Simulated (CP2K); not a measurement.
**BSiH3ClO (SMILES [SiH3]O[B]Cl): GFN2-xTB**

What is the vertical ionisation energy of BSiH3ClO at GFN2-xTB? 

The calculation is run with CP2K 2026.2.

2 further runs of the same task are left out: 1 that didn't finish, 1 set aside as unsound or not needed.

## Step 1: The molecule

BSiH3ClO: 7 atoms, total charge 0, spin state doublet. As SMILES, `[SiH3]O[B]Cl`. The shape is that of a PBE0-D4/def2-TZVP optimisation. This is one conformer, not always the lowest.

Bond lengths: Si1–O2 1.667 Å, O2–B3 1.324 Å, B3–Cl4 1.747 Å, Si1–H5 1.480 Å, Si1–H6 1.482 Å, Si1–H7 1.480 Å. Angles: Si1–O2–B3 133.9°, O2–B3–Cl4 123.5°, O2–Si1–H5 107.1°, O2–Si1–H6 109.9°, O2–Si1–H7 107.2°, H5–Si1–H6 110.9°, H5–Si1–H7 110.6°, H6–Si1–H7 110.9°.

## Step 2: A single-point energy at GFN2-xTB

Contents of mol.inp:

```
&GLOBAL
 PROJECT_NAME mol
 RUN_TYPE ENERGY
 PRINT_LEVEL MEDIUM
&END GLOBAL

&FORCE_EVAL
 METHOD Quickstep
 &DFT
  CHARGE 0
  MULTIPLICITY 2
  UNRESTRICTED_KOHN_SHAM T
  &QS
   METHOD XTB
   EPS_DEFAULT 1.0E-10
   &XTB
    GFN_TYPE TBLITE
    &TBLITE
     METHOD GFN2
    &END TBLITE
    CHECK_ATOMIC_CHARGES F
   &END XTB
  &END QS
  &POISSON
   PERIODIC NONE
   POISSON_SOLVER ANALYTIC
  &END POISSON
  &SCF
   SCF_GUESS ATOMIC
   EPS_SCF 1.0E-07
   MAX_SCF 150
   ADDED_MOS 4
   &DIAGONALIZATION
    ALGORITHM STANDARD
   &END DIAGONALIZATION
   &MIXING
    METHOD DIRECT_P_MIXING
    ALPHA 0.4
   &END MIXING
   &SMEAR ON
    METHOD FERMI_DIRAC
    ELECTRONIC_TEMPERATURE [K] 300
   &END SMEAR
  &END SCF
  &PRINT
   &MOMENTS
    PERIODIC F
    REFERENCE COM
    MAX_MOMENT 1
   &END MOMENTS
   &MO ON
    ENERGIES T
    OCCUPATION_NUMBERS T
    NDIGITS 6
    &EACH
     QS_SCF 0
    &END EACH
    ADD_LAST NUMERIC
   &END MO
   &HIRSHFELD OFF
   &END HIRSHFELD
  &END PRINT
 &END DFT
 &SUBSYS
  &CELL
   ABC [angstrom] 13.2 14.4 12.9
   PERIODIC NONE
  &END CELL
  &COORD
   UNIT bohr
   Si    -1.0828131     1.4652936     0.7082694
   O      0.0848487    -1.2252984    -0.4414400
   B      2.3738740    -1.9692836    -1.1274106
   Cl     3.0330104    -4.9828298    -2.3037651
   H     -2.2701280     0.8632269     3.1673700
   H      0.9743428     3.3383902     1.0227198
   H     -2.9976726     2.3818108    -1.1119149
  &END COORD
  &TOPOLOGY
   &CENTER_COORDINATES
   &END CENTER_COORDINATES
  &END TOPOLOGY
 &END SUBSYS
&END FORCE_EVAL
```

Command:

```
$ OMP_NUM_THREADS=1 cp2k.psmp mol.inp > mol.out
```

Output, shortened:

```text
CP2K| version string:                                       CP2K version 2026.2
[...]
 GLOBAL| Method name                                                        CP2K
[...]
 GLOBAL| Run type                                                         ENERGY
[...]
                             - Atoms:                                          7
[...]
                             - Spherical basis functions:                     29
[...]
 Number of electrons:                                                         12
[...]
  *** SCF run converged in    20 steps ***
[...]
  Fermi energy:                                                -0.29307962241760
[...]
 TB_DIPOLE| Moment [Debye]         -0.60232787       3.29516254       1.25897636
 TB_DIPOLE| Derivative [a.u.]       0.00000000       0.00000000       0.00000000
[...]
 ENERGY| Total FORCE_EVAL ( QS ) energy [hartree]            -13.161276882266923
[...]
```

Run time: 1 s. Hardware: 1 thread of Intel Xeon Platinum 8488C (Sapphire Rapids), shared host; peak memory 0.19 GiB.

## Step 3: The singlet cation at the same level

Contents of run.inp:

```
&GLOBAL
 PROJECT run
 RUN_TYPE ENERGY
 PRINT_LEVEL MEDIUM
&END GLOBAL

&FORCE_EVAL
 METHOD QS
 &DFT
  CHARGE 1
  MULTIPLICITY 1
  ! Quickstep
  &QS
   METHOD XTB
   EPS_DEFAULT 1.0E-10
   &XTB
    GFN_TYPE TBLITE
    &TBLITE
     METHOD GFN2
    &END TBLITE
    CHECK_ATOMIC_CHARGES F
   &END XTB
  &END QS
  ! isolated system
  &POISSON
   PERIODIC NONE
   POISSON_SOLVER ANALYTIC
  &END POISSON
  ! SCF settings
  &SCF
   SCF_GUESS ATOMIC
   EPS_SCF 1.0E-07
   MAX_SCF 150
   ADDED_MOS 2
   &DIAGONALIZATION
    ALGORITHM STANDARD
   &END DIAGONALIZATION
   &MIXING
    METHOD DIRECT_P_MIXING
    ALPHA 0.4
   &END MIXING
   &SMEAR ON
    METHOD FERMI_DIRAC
    ELECTRONIC_TEMPERATURE [K] 300
   &END SMEAR
  &END SCF
  &PRINT
   &MOMENTS
    PERIODIC F
    REFERENCE COM
    MAX_MOMENT 1
   &END MOMENTS
   &MO ON
    ENERGIES T
    OCCUPATION_NUMBERS T
    NDIGITS 6
    &EACH
     QS_SCF 0
    &END EACH
    ADD_LAST NUMERIC
   &END MO
   &HIRSHFELD OFF
   &END HIRSHFELD
  &END PRINT
 &END DFT
 &SUBSYS
  &CELL
   ABC [angstrom] 13.2 14.4 12.9
   PERIODIC NONE
  &END CELL
  &COORD
   UNIT bohr
   Si    -1.0828131     1.4652936     0.7082694
   O      0.0848487    -1.2252984    -0.4414400
   B      2.3738740    -1.9692836    -1.1274106
   Cl     3.0330104    -4.9828298    -2.3037651
   H     -2.2701280     0.8632269     3.1673700
   H      0.9743428     3.3383902     1.0227198
   H     -2.9976726     2.3818108    -1.1119149
  &END COORD
  &TOPOLOGY
   &CENTER_COORDINATES
   &END CENTER_COORDINATES
  &END TOPOLOGY
 &END SUBSYS
&END FORCE_EVAL
```

Command:

```
$ OMP_NUM_THREADS=1 cp2k.psmp -i run.inp > run.out 2>&1
```

Output, shortened:

```text
CP2K| version string:                                       CP2K version 2026.2
[...]
 GLOBAL| Method name                                                        CP2K
[...]
 GLOBAL| Run type                                                         ENERGY
[...]
                             - Atoms:                                          7
[...]
                             - Spherical basis functions:                     29
[...]
 Number of electrons:                                                         22
[...]
  *** SCF run converged in    24 steps ***
[...]
  Fermi energy:                                                -0.58540780722086
[...]
 TB_DIPOLE| Moment [Debye]         -0.15954070       2.76746945       0.99285531
 TB_DIPOLE| Derivative [a.u.]       0.00000000       0.00000000       0.00000000
[...]
 ENERGY| Total FORCE_EVAL ( QS ) energy [hartree]            -12.725461589975591
[...]
```

It took 0.95 s on 1 thread of Intel Xeon Platinum 8488C (Sapphire Rapids), shared host; peak memory 0.19 GiB.

## Step 4: Results

Level: GFN2-xTB.

| quantity | value |
| --- | --- |
| doublet BSiH3ClO: total energy | -13.16128 Eh |
| doublet BSiH3ClO: dipole moment (from atomic charges alone) | 3.58 D |
| doublet BSiH3ClO: HOMO energy (highest over α and β) | -8.38 eV |
| doublet BSiH3ClO: LUMO energy (lowest over α and β) | -7.57 eV |
| singlet cation: total energy | -12.72546 Eh |
| singlet cation: HOMO energy | -16.52 eV |
| singlet cation: LUMO energy | -15.34 eV |
| singlet cation: HOMO–LUMO gap | 1.18 eV |
| vertical ionisation energy (to the singlet cation) | 11.859 eV |

In words: Removing an electron at fixed nuclei costs 11.86 eV (1144 kJ/mol). Only the singlet of the ionised species was computed; a triplet could lie lower. No empirical shift is applied, and without it xTB methods put this difference several eV too high. The dipole (doublet BSiH3ClO) comes from point charges on the atoms alone, without atomic dipoles, so it is partial.
